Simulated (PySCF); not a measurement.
# CH₈GeOSi: core binding energies at several levels of theory

Aim: compute the core binding energies of CH₈GeOSi (`C[O][GeH2][SiH3]`) at several levels, and see how far they spread and what each costs.

The runs use PySCF 2.14.0, with density-fitted response routines of our own; the level of theory stands in each step. All values are computed, except where a source is named. Atoms are numbered from 0 throughout.

**1. The molecule as given**

12 atoms, charge 0, multiplicity 1; geometry from: GFN2-xTB. The atoms were then displaced at random by about 0.01 Å, so the start is not that level's minimum.

Bonds of the start (Å): C0–O1 1.44, O1–Ge2 1.79, Ge2–Si3 2.29, C0–H4 1.10, C0–H5 1.06, C0–H6 1.10, Ge2–H7 1.54, Ge2–H8 1.56, Si3–H9 1.49, Si3–H10 1.45, Si3–H11 1.48.

**2. Optimising the geometry at PBE0-D3(BJ)/def2-SVP**

Job settings and geometry (Å):

```
{"job": {"xc": "PBE0", "basis": "def2-SVP", "d3": "d3bj", "grid": 1, "shake": 0.01, "kind": "geom"}, "charge": 0, "multiplicity": 1}
C      2.251180     0.417770     0.101730
O      0.822600     0.542750     0.022260
Ge    -0.334370    -0.820220     0.009350
Si    -2.320360     0.314620    -0.148320
H      2.666520     0.787660    -0.850430
H      2.563280    -0.575380     0.275600
H      2.597020     1.074630     0.913520
H      0.175140    -1.754480    -1.102110
H      0.037260    -1.640950     1.280200
H     -3.351050    -0.564570    -0.762190
H     -2.227950     1.520310    -0.943150
H     -2.839560     0.669590     1.194510
```

Command:

```
$ OMP_NUM_THREADS=1 python probes_run.py task.json out
```

This one command runs all jobs of the session in turn.

What it wrote:

```text
step   0  E = -2483.66658820  max force = 0.040667
step   1  E = -2483.67629121  max force = 0.007323
step   2  E = -2483.67661613  max force = 0.002299
step   3  E = -2483.67670546  max force = 0.000971
step   4  E = -2483.67686429  max force = 0.004274
step   5  E = -2483.67718360  max force = 0.010421
step   6  E = -2483.67748087  max force = 0.007578
step   7  E = -2483.67827559  max force = 0.002264
step   8  E = -2483.67836108  max force = 0.003842
step   9  E = -2483.67848614  max force = 0.001737
step  10  E = -2483.67860811  max force = 0.000928
step  11  E = -2483.67864132  max force = 0.000990
step  12  E = -2483.67867852  max force = 0.000394
step  13  E = -2483.67869543  max force = 0.000253
step  14  E = -2483.67870320  max force = 0.000210
optimisation converged
```

Run time: 85 s. Hardware: 1 thread of Arm Neoverse V1, shared host; peak memory 0.49 GiB.

The steps of the relaxation:

```tsv
step	energy from step 0 (eV)	largest force component (eV/Å)
0	0.0000	2.0912
1	-0.2640	0.3766
2	-0.2729	0.1182
3	-0.2753	0.0499
4	-0.2796	0.2198
5	-0.2883	0.5359
6	-0.2964	0.3897
7	-0.3180	0.1164
8	-0.3204	0.1976
9	-0.3238	0.0893
10	-0.3271	0.0477
11	-0.3280	0.0509
12	-0.3290	0.0203
13	-0.3295	0.0130
14	-0.3297	0.0108
```

Distances of close pairs at the start and the end, largest changes first:

```tsv
bond	before (Å)	after (Å)	change (Å)
Ge2–Si3	2.293	2.378	+0.086
C0–H5	1.055	1.108	+0.053
Si3–H10	1.447	1.493	+0.046
C0–O1	1.436	1.398	-0.038
Si3–H11	1.483	1.493	+0.010
Ge2–H7	1.539	1.548	+0.009
Ge2–H8	1.558	1.548	-0.009
Si3–H9	1.487	1.495	+0.008
```

The next job starts from the end point, and lists it.

```tsv
at the end point	value
rotational constants (GHz, main isotopes)	8.335, 1.797, 1.549
dipole moment (D)	0.98
```

**3. Core-electron binding energies: SCAN, X2C**

Job settings and geometry (Å):

```
{"job": {"kind": "xps"}, "charge": 0, "multiplicity": 1}
C      2.261617     0.386195     0.275557
O      0.888472     0.638011     0.204310
Ge    -0.233092    -0.703721    -0.174944
Si    -2.394431     0.288243    -0.141619
H      2.674700    -0.000746    -0.677154
H      2.521112    -0.340074     1.071675
H      2.781165     1.330792     0.504139
H      0.155298    -1.288666    -1.554784
H     -0.050675    -1.809721     0.893345
H     -3.412692    -0.737850    -0.523980
H     -2.447904     1.416883    -1.117405
H     -2.701258     0.794048     1.229261
```

Level: delta-SCF UKS SCAN, pcX-2 on the ionised atom, pcseg-1 elsewhere, spin-free X2C.

What it wrote:

```text
ground state, core basis on atom 0 (C), 144 functions
  cycle   1  E = -2502.04831631  |g| = 6.43e-01
  cycle   2  E = -2501.59894968  |g| = 1.57e+00
  cycle   3  E = -2502.13127634  |g| = 9.54e-02
  cycle   4  E = -2502.13294425  |g| = 5.34e-02
  cycle   5  E = -2502.13356576  |g| = 1.46e-02
  cycle   6  E = -2502.13362075  |g| = 1.94e-03
  cycle   7  E = -2502.13362403  |g| = 8.42e-04
  cycle   8  E = -2502.13362457  |g| = 8.56e-05
  E(ground) = -2502.29981898 Eh
hole in C 1s of atom 0
  cycle   1  E = -2490.84850171  |g| = 1.50e+00
  cycle   2  E = -2489.18587444  |g| = 2.26e+00
  cycle   3  E = -2491.23452276  |g| = 5.93e-01
  cycle   4  E = -2491.31735304  |g| = 4.71e-01
  cycle   5  E = -2491.39774577  |g| = 9.96e-02
  cycle   6  E = -2491.40153073  |g| = 2.57e-02
  cycle   7  E = -2491.40195719  |g| = 7.08e-03
  cycle   8  E = -2491.40199860  |g| = 2.66e-03
  cycle   9  E = -2491.40200638  |g| = 1.47e-03
  cycle  10  E = -2491.40200797  |g| = 5.09e-04
  cycle  11  E = -2491.40200949  |g| = 1.18e-04
  E(ion) = -2491.56756163 Eh   <S^2> = 0.7725   hole on atom = 1.000   binding energy = 292.040 eV
ground state, core basis on atom 1 (O), 144 functions
  cycle   1  E = -2502.16352868  |g| = 1.01e-01
  cycle   2  E = -2502.16221483  |g| = 9.47e-02
  cycle   3  E = -2502.16311773  |g| = 6.65e-02
  cycle   4  E = -2502.16392037  |g| = 6.16e-03
  cycle   5  E = -2502.16392956  |g| = 9.39e-04
  cycle   6  E = -2502.16392891  |g| = 1.63e-04
  E(ground) = -2502.32897592 Eh
hole in O 1s of atom 1
  cycle   1  E = -2481.57253613  |g| = 2.23e+00
  cycle   2  E = -2480.97283308  |g| = 2.29e+00
  cycle   3  E = -2482.34985552  |g| = 4.36e-01
  cycle   4  E = -2482.40560277  |g| = 1.21e-01
  cycle   5  E = -2482.41325386  |g| = 3.17e-02
  cycle   6  E = -2482.41387170  |g| = 7.08e-03
  cycle   7  E = -2482.41389712  |g| = 2.12e-03
  cycle   8  E = -2482.41390053  |g| = 7.76e-04
  cycle   9  E = -2482.41390228  |g| = 2.57e-04
  E(ion) = -2482.58019417 Eh   <S^2> = 0.7633   hole on atom = 1.000   binding energy = 537.392 eV
ground state, core basis on atom 3 (Si), 155 functions
  cycle   1  E = -2502.22260359  |g| = 2.96e-01
  cycle   2  E = -2502.21900834  |g| = 1.60e-01
  cycle   3  E = -2502.21521549  |g| = 2.09e-01
  cycle   4  E = -2502.22376304  |g| = 1.08e-02
  cycle   5  E = -2502.22377424  |g| = 1.78e-03
  cycle   6  E = -2502.22377782  |g| = 3.82e-04
  E(ground) = -2502.34891845 Eh
hole in Si 1s of atom 3
  cycle   1  E = -2433.29358668  |g| = 4.35e+00
  cycle   2  E = -2431.64367131  |g| = 2.49e+00
  cycle   3  E = -2425.16401148  |g| = 2.75e+00
  cycle   4  E = -2434.26617584  |g| = 4.01e-01
  cycle   5  E = -2434.32625134  |g| = 2.40e-01
  cycle   6  E = -2434.35959169  |g| = 4.39e-02
  cycle   7  E = -2434.36027959  |g| = 2.27e-02
  cycle   8  E = -2434.36044940  |g| = 1.14e-02
  cycle   9  E = -2434.36051364  |g| = 1.92e-03
  cycle  10  E = -2434.36051865  |g| = 6.92e-04
  cycle  11  E = -2434.36051636  |g| = 1.70e-04
  E(ion) = -2434.49344748 Eh   <S^2> = 0.7525   hole on atom = 1.000   binding energy = 1846.441 eV
hole in Si 2p of atom 3
  cycle   1  E = -2497.95091562  |g| = 1.23e+00
  cycle   2  E = -2497.06887741  |g| = 1.45e+00
  cycle   3  E = -2498.04771534  |g| = 6.68e-01
  cycle   4  E = -2498.26382467  |g| = 1.87e-01
  cycle   5  E = -2498.27468170  |g| = 1.17e-01
  cycle   6  E = -2498.28167862  |g| = 2.03e-02
  cycle   7  E = -2498.28185997  |g| = 7.54e-03
  cycle   8  E = -2498.28189249  |g| = 2.48e-03
  cycle   9  E = -2498.28189275  |g| = 6.81e-04
  cycle  10  E = -2498.28189550  |g| = 3.03e-04
  E(ion) = -2498.41859162 Eh   <S^2> = 0.7528   hole on atom = 1.002   binding energy = 106.950 eV
  2p3/2 = 106.734 eV   2p1/2 = 107.357 eV
```

Wall time 20 s (1 thread of Arm Neoverse V1, shared host); peak memory 0.47 GiB.

The holes in one table. −ε is the ground-state orbital energy:

```tsv
hole	stands for	environment	ΔSCF (eV; 2p as the shell's mean)	−ε (eV)	⟨S²⟩
C1s on C0	C0	methyl carbon bonded to O	292.04	274.7	0.773
O1s on O1	O1	oxygen bonded to C, Ge	537.39	516.3	0.763
Si1s on Si3	Si3	silicon bonded to Ge, 3 H	1846.44	1793.5	0.753
Si2p on Si3	Si3	silicon bonded to Ge, 3 H	106.94	96.3	0.753
```

With the spin-orbit splitting: Si3 2p3/2 106.73, 2p1/2 107.36 eV. The table gives each 2p level as the mean over the whole 2p shell (two parts 2p3/2, one part 2p1/2), which differs a little from the single hole in the log.

**4. Core holes by ΔSCF: B3LYP, X2C**

Same as in step 3 but for these lines:

```diff
@@ -1,2 +1,2 @@
-{"job": {"kind": "xps"}, "charge": 0, "multiplicity": 1}
+{"job": {"kind": "xps", "xc": "B3LYP"}, "charge": 0, "multiplicity": 1}
 C      2.261617     0.386195     0.275557
```

With the program's defaults for keys left out, this is: delta-SCF UKS B3LYP, pcX-2 on the ionised atom, pcseg-1 elsewhere, spin-free X2C.

What it wrote:

```text
ground state, core basis on atom 0 (C), 144 functions
  cycle   1  E = -2502.21070784  |g| = 6.66e-01
  cycle   2  E = -2501.88620963  |g| = 1.42e+00
  cycle   3  E = -2502.29941186  |g| = 6.13e-02
  cycle   4  E = -2502.30013413  |g| = 2.72e-02
  cycle   5  E = -2502.30031002  |g| = 8.59e-03
  cycle   6  E = -2502.30032854  |g| = 1.19e-03
  cycle   7  E = -2502.30032754  |g| = 3.22e-04
  E(ground) = -2502.30322699 Eh
hole in C 1s of atom 0
  cycle   1  E = -2491.01789126  |g| = 1.50e+00
  cycle   2  E = -2490.02600364  |g| = 2.01e+00
  cycle   3  E = -2491.50827385  |g| = 3.47e-01
  cycle   4  E = -2491.54698635  |g| = 2.17e-01
  cycle   5  E = -2491.56374006  |g| = 7.12e-02
  cycle   6  E = -2491.56562728  |g| = 1.16e-02
  cycle   7  E = -2491.56571510  |g| = 2.35e-03
  cycle   8  E = -2491.56572389  |g| = 8.87e-04
  cycle   9  E = -2491.56572570  |g| = 3.84e-04
  E(ion) = -2491.56856918 Eh   <S^2> = 0.7612   hole on atom = 1.000   binding energy = 292.105 eV
ground state, core basis on atom 1 (O), 144 functions
  cycle   1  E = -2502.32971923  |g| = 7.10e-02
  cycle   2  E = -2502.32924772  |g| = 6.20e-02
  cycle   3  E = -2502.32966787  |g| = 3.86e-02
  cycle   4  E = -2502.32992045  |g| = 2.40e-03
  cycle   5  E = -2502.32992330  |g| = 3.43e-04
  E(ground) = -2502.33305619 Eh
hole in O 1s of atom 1
  cycle   1  E = -2481.75391377  |g| = 2.24e+00
  cycle   2  E = -2481.29831791  |g| = 2.24e+00
  cycle   3  E = -2482.55506602  |g| = 3.34e-01
  cycle   4  E = -2482.58722469  |g| = 7.61e-02
  cycle   5  E = -2482.58962940  |g| = 1.79e-02
  cycle   6  E = -2482.58978666  |g| = 3.63e-03
  cycle   7  E = -2482.58979387  |g| = 1.03e-03
  cycle   8  E = -2482.58979401  |g| = 3.35e-04
  E(ion) = -2482.59298061 Eh   <S^2> = 0.7575   hole on atom = 1.000   binding energy = 537.155 eV
ground state, core basis on atom 3 (Si), 155 functions
  cycle   1  E = -2502.36269431  |g| = 1.69e-01
  cycle   2  E = -2502.36196209  |g| = 8.48e-02
  cycle   3  E = -2502.36168081  |g| = 8.94e-02
  cycle   4  E = -2502.36318348  |g| = 8.76e-03
  cycle   5  E = -2502.36319631  |g| = 8.39e-04
  cycle   6  E = -2502.36319615  |g| = 7.31e-05
  E(ground) = -2502.36617752 Eh
hole in Si 1s of atom 3
  cycle   1  E = -2433.46935310  |g| = 4.39e+00
  cycle   2  E = -2433.83273713  |g| = 1.99e+00
  cycle   3  E = -2434.39879131  |g| = 5.32e-01
  cycle   4  E = -2434.53432611  |g| = 2.00e-01
  cycle   5  E = -2434.55463086  |g| = 8.78e-02
  cycle   6  E = -2434.55763648  |g| = 1.49e-02
  cycle   7  E = -2434.55772175  |g| = 5.08e-03
  cycle   8  E = -2434.55773273  |g| = 6.89e-04
  cycle   9  E = -2434.55773338  |g| = 1.71e-04
  E(ion) = -2434.56069428 Eh   <S^2> = 0.7519   hole on atom = 1.000   binding energy = 1845.081 eV
hole in Si 2p of atom 3
  cycle   1  E = -2498.09676937  |g| = 1.22e+00
  cycle   2  E = -2498.11758904  |g| = 9.69e-01
  cycle   3  E = -2498.42295378  |g| = 1.28e-01
  cycle   4  E = -2498.43165462  |g| = 7.26e-02
  cycle   5  E = -2498.43353720  |g| = 3.78e-02
  cycle   6  E = -2498.43415958  |g| = 4.37e-03
  cycle   7  E = -2498.43416808  |g| = 1.13e-03
  cycle   8  E = -2498.43416749  |g| = 3.47e-04
  E(ion) = -2498.43722390 Eh   <S^2> = 0.7529   hole on atom = 1.002   binding energy = 106.912 eV
  2p3/2 = 106.689 eV   2p1/2 = 107.307 eV
```

It took 28 s on 1 thread of Arm Neoverse V1, shared host; peak memory 0.58 GiB.

The holes in one table. −ε is the ground-state orbital energy:

```tsv
hole	stands for	environment	ΔSCF (eV; 2p as the shell's mean)	−ε (eV)	⟨S²⟩
C1s on C0	C0	methyl carbon bonded to O	292.10	278.1	0.761
O1s on O1	O1	oxygen bonded to C, Ge	537.15	520.5	0.758
Si1s on Si3	Si3	silicon bonded to Ge, 3 H	1845.08	1803.1	0.752
Si2p on Si3	Si3	silicon bonded to Ge, 3 H	106.90	99.0	0.753
```

With the spin-orbit splitting: Si3 2p3/2 106.69, 2p1/2 107.31 eV. The table gives each 2p level as the mean over the whole 2p shell (two parts 2p3/2, one part 2p1/2), which differs a little from the single hole in the log.

**5. Core holes by ΔSCF: PBE0, X2C**

Same as in step 4 but for these lines:

```diff
@@ -1,2 +1,2 @@
-{"job": {"kind": "xps", "xc": "B3LYP"}, "charge": 0, "multiplicity": 1}
+{"job": {"kind": "xps", "xc": "PBE0"}, "charge": 0, "multiplicity": 1}
 C      2.261617     0.386195     0.275557
```

Method: delta-SCF UKS PBE0, pcX-2 on the ionised atom, pcseg-1 elsewhere, spin-free X2C.

What it wrote:

```text
ground state, core basis on atom 0 (C), 144 functions
  cycle   1  E = -2501.62126445  |g| = 6.05e-01
  cycle   2  E = -2501.42068929  |g| = 1.16e+00
  cycle   3  E = -2501.69542610  |g| = 4.79e-02
  cycle   4  E = -2501.69586370  |g| = 1.77e-02
  cycle   5  E = -2501.69593884  |g| = 5.72e-03
  cycle   6  E = -2501.69594591  |g| = 8.23e-04
  cycle   7  E = -2501.69594549  |g| = 2.31e-04
  E(ground) = -2501.69820596 Eh
hole in C 1s of atom 0
  cycle   1  E = -2490.43684637  |g| = 1.50e+00
  cycle   2  E = -2489.78017225  |g| = 1.79e+00
  cycle   3  E = -2490.94357794  |g| = 2.95e-01
  cycle   4  E = -2490.97970231  |g| = 8.87e-02
  cycle   5  E = -2490.98245244  |g| = 5.17e-02
  cycle   6  E = -2490.98342409  |g| = 9.64e-03
  cycle   7  E = -2490.98347806  |g| = 2.27e-03
  cycle   8  E = -2490.98348742  |g| = 9.14e-04
  cycle   9  E = -2490.98348931  |g| = 3.22e-04
  E(ion) = -2490.98568595 Eh   <S^2> = 0.7648   hole on atom = 1.000   binding energy = 291.503 eV
ground state, core basis on atom 1 (O), 144 functions
  cycle   1  E = -2501.72624522  |g| = 9.34e-02
  cycle   2  E = -2501.72590779  |g| = 5.58e-02
  cycle   3  E = -2501.72600879  |g| = 5.10e-02
  cycle   4  E = -2501.72645461  |g| = 2.76e-03
  cycle   5  E = -2501.72645787  |g| = 4.54e-04
  E(ground) = -2501.72893726 Eh
hole in O 1s of atom 1
  cycle   1  E = -2481.16453430  |g| = 2.24e+00
  cycle   2  E = -2480.83790760  |g| = 2.13e+00
  cycle   3  E = -2481.97301215  |g| = 3.12e-01
  cycle   4  E = -2482.00148666  |g| = 6.71e-02
  cycle   5  E = -2482.00328476  |g| = 1.53e-02
  cycle   6  E = -2482.00339593  |g| = 3.10e-03
  cycle   7  E = -2482.00340201  |g| = 9.95e-04
  cycle   8  E = -2482.00340244  |g| = 3.36e-04
  E(ion) = -2482.00590976 Eh   <S^2> = 0.7589   hole on atom = 1.000   binding energy = 536.691 eV
ground state, core basis on atom 3 (Si), 155 functions
  cycle   1  E = -2501.75760193  |g| = 2.14e-01
  cycle   2  E = -2501.75658913  |g| = 9.48e-02
  cycle   3  E = -2501.75603160  |g| = 1.07e-01
  cycle   4  E = -2501.75822893  |g| = 5.42e-03
  cycle   5  E = -2501.75823241  |g| = 5.23e-04
  cycle   6  E = -2501.75823342  |g| = 7.39e-05
  E(ground) = -2501.76055135 Eh
hole in Si 1s of atom 3
  cycle   1  E = -2432.89561057  |g| = 4.38e+00
  cycle   2  E = -2433.38419956  |g| = 1.85e+00
  cycle   3  E = -2433.87501895  |g| = 4.48e-01
  cycle   4  E = -2433.96922374  |g| = 1.55e-01
  cycle   5  E = -2433.98207030  |g| = 5.95e-02
  cycle   6  E = -2433.98344481  |g| = 1.10e-02
  cycle   7  E = -2433.98349263  |g| = 3.52e-03
  cycle   8  E = -2433.98349694  |g| = 5.20e-04
  cycle   9  E = -2433.98349787  |g| = 1.77e-04
  E(ion) = -2433.98579804 Eh   <S^2> = 0.7520   hole on atom = 1.000   binding energy = 1844.245 eV
hole in Si 2p of atom 3
  cycle   1  E = -2497.50486312  |g| = 1.22e+00
  cycle   2  E = -2497.58188207  |g| = 8.86e-01
  cycle   3  E = -2497.83311379  |g| = 1.08e-01
  cycle   4  E = -2497.83945382  |g| = 5.83e-02
  cycle   5  E = -2497.84072635  |g| = 2.93e-02
  cycle   6  E = -2497.84109417  |g| = 3.50e-03
  cycle   7  E = -2497.84110022  |g| = 1.07e-03
  cycle   8  E = -2497.84110185  |g| = 3.55e-04
  E(ion) = -2497.84348515 Eh   <S^2> = 0.7536   hole on atom = 1.002   binding energy = 106.589 eV
  2p3/2 = 106.367 eV   2p1/2 = 106.983 eV
```

Run time: 27 s. Hardware: 1 thread of Arm Neoverse V1, shared host; peak memory 0.58 GiB.

Binding energies by hole, beside the orbital energy of the ground state; the difference holds orbital relaxation and, for a density functional, its self-interaction error:

```tsv
hole	stands for	environment	ΔSCF (eV; 2p as the shell's mean)	−ε (eV)	⟨S²⟩
C1s on C0	C0	methyl carbon bonded to O	291.50	279.4	0.765
O1s on O1	O1	oxygen bonded to C, Ge	536.69	522.7	0.759
Si1s on Si3	Si3	silicon bonded to Ge, 3 H	1844.24	1806.8	0.752
Si2p on Si3	Si3	silicon bonded to Ge, 3 H	106.57	99.7	0.754
```

With the spin-orbit splitting: Si3 2p3/2 106.37, 2p1/2 106.98 eV. The table gives each 2p level as the mean over the whole 2p shell (two parts 2p3/2, one part 2p1/2), which differs a little from the single hole in the log.

**6. X-ray photoelectron lines: PBE, X2C**

Same as in step 5 but for these lines:

```diff
@@ -1,2 +1,2 @@
-{"job": {"kind": "xps", "xc": "PBE0"}, "charge": 0, "multiplicity": 1}
+{"job": {"kind": "xps", "xc": "PBE"}, "charge": 0, "multiplicity": 1}
 C      2.261617     0.386195     0.275557
```

Level: delta-SCF UKS PBE, pcX-2 on the ionised atom, pcseg-1 elsewhere, spin-free X2C.

What it wrote:

```text
ground state, core basis on atom 0 (C), 144 functions
  cycle   1  E = -2501.50906682  |g| = 7.10e-01
  cycle   2  E = -2500.60432943  |g| = 2.12e+00
  cycle   3  E = -2501.61187376  |g| = 1.09e-01
  cycle   4  E = -2501.61374076  |g| = 8.32e-02
  cycle   5  E = -2501.61521565  |g| = 2.32e-02
  cycle   6  E = -2501.61535769  |g| = 3.12e-03
  cycle   7  E = -2501.61536205  |g| = 1.20e-03
  cycle   8  E = -2501.61535851  |g| = 1.81e-04
  E(ground) = -2501.61854534 Eh
hole in C 1s of atom 0
  cycle   1  E = -2490.36925372  |g| = 1.51e+00
  cycle   2  E = -2487.95793093  |g| = 2.56e+00
  cycle   3  E = -2490.61258104  |g| = 8.04e-01
  cycle   4  E = -2490.78498498  |g| = 5.97e-01
  cycle   5  E = -2490.91061280  |g| = 1.24e-01
  cycle   6  E = -2490.91714266  |g| = 3.30e-02
  cycle   7  E = -2490.91790065  |g| = 6.80e-03
  cycle   8  E = -2490.91793339  |g| = 1.42e-03
  cycle   9  E = -2490.91793583  |g| = 4.79e-04
  E(ion) = -2490.92103931 Eh   <S^2> = 0.7619   hole on atom = 1.000   binding energy = 291.094 eV
ground state, core basis on atom 1 (O), 144 functions
  cycle   1  E = -2501.64452438  |g| = 1.17e-01
  cycle   2  E = -2501.64302581  |g| = 1.00e-01
  cycle   3  E = -2501.64315304  |g| = 9.71e-02
  cycle   4  E = -2501.64483451  |g| = 5.19e-03
  cycle   5  E = -2501.64484048  |g| = 1.16e-03
  cycle   6  E = -2501.64483940  |g| = 2.46e-04
  E(ground) = -2501.64827788 Eh
hole in O 1s of atom 1
  cycle   1  E = -2481.08954101  |g| = 2.26e+00
  cycle   2  E = -2480.09367304  |g| = 2.57e+00
  cycle   3  E = -2481.84090566  |g| = 4.78e-01
  cycle   4  E = -2481.91027623  |g| = 1.80e-01
  cycle   5  E = -2481.92879635  |g| = 4.01e-02
  cycle   6  E = -2481.92988669  |g| = 6.80e-03
  cycle   7  E = -2481.92990544  |g| = 1.71e-03
  cycle   8  E = -2481.92990693  |g| = 3.10e-04
  E(ion) = -2481.93339873 Eh   <S^2> = 0.7571   hole on atom = 1.000   binding energy = 536.469 eV
ground state, core basis on atom 3 (Si), 155 functions
  cycle   1  E = -2501.67758424  |g| = 2.71e-01
  cycle   2  E = -2501.67530847  |g| = 1.26e-01
  cycle   3  E = -2501.66977861  |g| = 2.08e-01
  cycle   4  E = -2501.67820025  |g| = 1.44e-02
  cycle   5  E = -2501.67823466  |g| = 2.31e-03
  cycle   6  E = -2501.67823705  |g| = 2.82e-04
  E(ground) = -2501.68150014 Eh
hole in Si 1s of atom 3
  cycle   1  E = -2432.84820744  |g| = 4.42e+00
  cycle   2  E = -2427.58952652  |g| = 3.26e+00
  cycle   3  E = -2411.48699943  |g| = 4.27e+00
  cycle   4  E = -2433.29188098  |g| = 1.08e+00
  cycle   5  E = -2433.68420628  |g| = 7.64e-01
  cycle   6  E = -2433.91963362  |g| = 2.31e-01
  cycle   7  E = -2433.93772251  |g| = 1.17e-01
  cycle   8  E = -2433.94461355  |g| = 2.17e-02
  cycle   9  E = -2433.94493400  |g| = 2.98e-03
  cycle  10  E = -2433.94494057  |g| = 8.17e-04
  cycle  11  E = -2433.94494282  |g| = 1.76e-04
  E(ion) = -2433.94818506 Eh   <S^2> = 0.7515   hole on atom = 1.000   binding energy = 1843.117 eV
hole in Si 2p of atom 3
  cycle   1  E = -2497.43336773  |g| = 1.23e+00
  cycle   2  E = -2495.38482212  |g| = 1.82e+00
  cycle   3  E = -2497.29589133  |g| = 9.61e-01
  cycle   4  E = -2497.73944009  |g| = 1.90e-01
  cycle   5  E = -2497.75791484  |g| = 1.75e-01
  cycle   6  E = -2497.77194746  |g| = 3.88e-02
  cycle   7  E = -2497.77257558  |g| = 1.32e-02
  cycle   8  E = -2497.77267768  |g| = 2.04e-03
  cycle   9  E = -2497.77267845  |g| = 7.47e-04
  cycle  10  E = -2497.77267731  |g| = 2.14e-04
  E(ion) = -2497.77603089 Eh   <S^2> = 0.7522   hole on atom = 1.002   binding energy = 106.273 eV
  2p3/2 = 106.045 eV   2p1/2 = 106.668 eV
```

Wall time 13 s (1 thread of Arm Neoverse V1, shared host); peak memory 0.5 GiB.

The holes in one table. −ε is the ground-state orbital energy:

```tsv
hole	stands for	environment	ΔSCF (eV; 2p as the shell's mean)	−ε (eV)	⟨S²⟩
C1s on C0	C0	methyl carbon bonded to O	291.09	270.1	0.762
O1s on O1	O1	oxygen bonded to C, Ge	536.47	510.3	0.757
Si1s on Si3	Si3	silicon bonded to Ge, 3 H	1843.12	1783.6	0.752
Si2p on Si3	Si3	silicon bonded to Ge, 3 H	106.25	94.2	0.752
```

With the spin-orbit splitting: Si3 2p3/2 106.05, 2p1/2 106.67 eV. The table gives each 2p level as the mean over the whole 2p shell (two parts 2p3/2, one part 2p1/2), which differs a little from the single hole in the log.

(Part 1 of 2 ends here.)
